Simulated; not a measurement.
# TiBe3: a trial structure relaxed

Where does TiBe3 go from the start given, Ni3Sb type (Pmmn, No. 59)?

Computed with an electronic-structure code (DFT PBE, scalar-relativistic, plane waves, PAW, unless a step's input says otherwise).

**1. Starting point**

The structure is orthorhombic, space group Pmmn (No. 59). Conventional cell: a = 3.939 Å, b = 4.900 Å, c = 4.145 Å, α = 90.00°, β = 90.00°, γ = 90.00°. Ti (site symmetry mm2) has 12 Be at 2.40 to 2.45 Å as nearest neighbours. Be (site symmetry m) is surrounded by 4 Ti at 2.40 to 2.42 Å and 8 Be at 2.40 to 2.45 Å. Around Be (site symmetry mm2) lie 8 Be at 2.40 to 2.42 Å and 4 Ti at 2.42 to 2.45 Å.

Coordinates:

```cif
data_structure
_symmetry_space_group_name_H-M 'Pmmn:1'
_symmetry_Int_Tables_number 59
_cell_length_a 3.9392
_cell_length_b 4.8999
_cell_length_c 4.1453
_cell_angle_alpha 90.000
_cell_angle_beta 90.000
_cell_angle_gamma 90.000
_cell_volume 80.01
loop_
_atom_site_label
_atom_site_type_symbol
_atom_site_symmetry_multiplicity
_atom_site_Wyckoff_symbol
_atom_site_fract_x
_atom_site_fract_y
_atom_site_fract_z
_atom_site_occupancy
Ti1 Ti 2 a 0.00000 0.00000 0.67000 1
Be1 Be 4 e 0.00000 0.25000 0.16700 1
Be2 Be 2 b 0.50000 0.00000 0.33000 1
```

(A quick probe on a coarse mesh, which set the mesh and smearing, is not shown.)

**3. Rough relaxation on the coarse mesh**

File input.yaml:

```yaml
crystal:
  lattice:
    - [3.939189279, 0.0, 0.0]
    - [0.0, 4.8999448134, 0.0]
    - [0.0, 0.0, 4.1452617244]
  atoms:
    - { symbol: Ti, position: [0.0, 0.0, 0.67] }
    - { symbol: Ti, position: [0.5, 0.5, 0.33] }
    - { symbol: Be, position: [0.0, 0.25, 0.167] }
    - { symbol: Be, position: [0.0, 0.75, 0.167] }
    - { symbol: Be, position: [0.5, 0.75, 0.833] }
    - { symbol: Be, position: [0.5, 0.25, 0.833] }
    - { symbol: Be, position: [0.5, 0.0, 0.33] }
    - { symbol: Be, position: [0.0, 0.5, 0.67] }
basis:
  ecutwfc: 420
kpoints:
  mp_grid: { grid: [4, 4, 4] }
hamiltonian:
  xc: pbe
scf:
  occupations: { method: gaussian, width: 0.1 }
  lower_state_search: "off"
output:
  forces: true
  stress: true
  eigenvalues: true
relax:
  adjacent_minimum: "off"
  f_tol: 0.04
  max_steps: 70
  cell: { stress_tol: 0.4 }
```

Run with:

```
dft run input.yaml --threads 1 --pin off --max-ram 2560MiB --backend cpu --events-out ev --progress --plain --runs-dir out
```

Further runs follow: coarse relaxation; relaxing cell and atoms.

What does the calculation give?

**Answer**, as computed:

Formation energies count from the elements, computed with the same settings in runs not shown here.

```
                          quantity                                                                      value
                              cell  a = 3.531 Å, b = 4.803 Å, c = 4.935 Å, α = 90.00°, β = 90.00°, γ = 90.00°
                       space group                                                              Pmmn (No. 59)
                            volume                                                              10.46 Å³/atom
                   gap on the mesh                                                               none (metal)
formation energy from the elements                                                             -0.133 eV/atom
```

In words: The space group stayed Pmmn, and from the first guess the volume went from 10.00 to 10.46 Å³/atom. With -0.13 eV/atom it lies under the elements, which doesn't yet make it stable against other compounds of them.

Wall times with 8 atoms in the input: PBE single point, 2.6 s; PBE cell relaxation (3 runs), 16 to 59 s each. They ran on one thread of Arm Neoverse V2. This isn't a like-for-like benchmark. The hosts were shared with other jobs. The program was a development build.
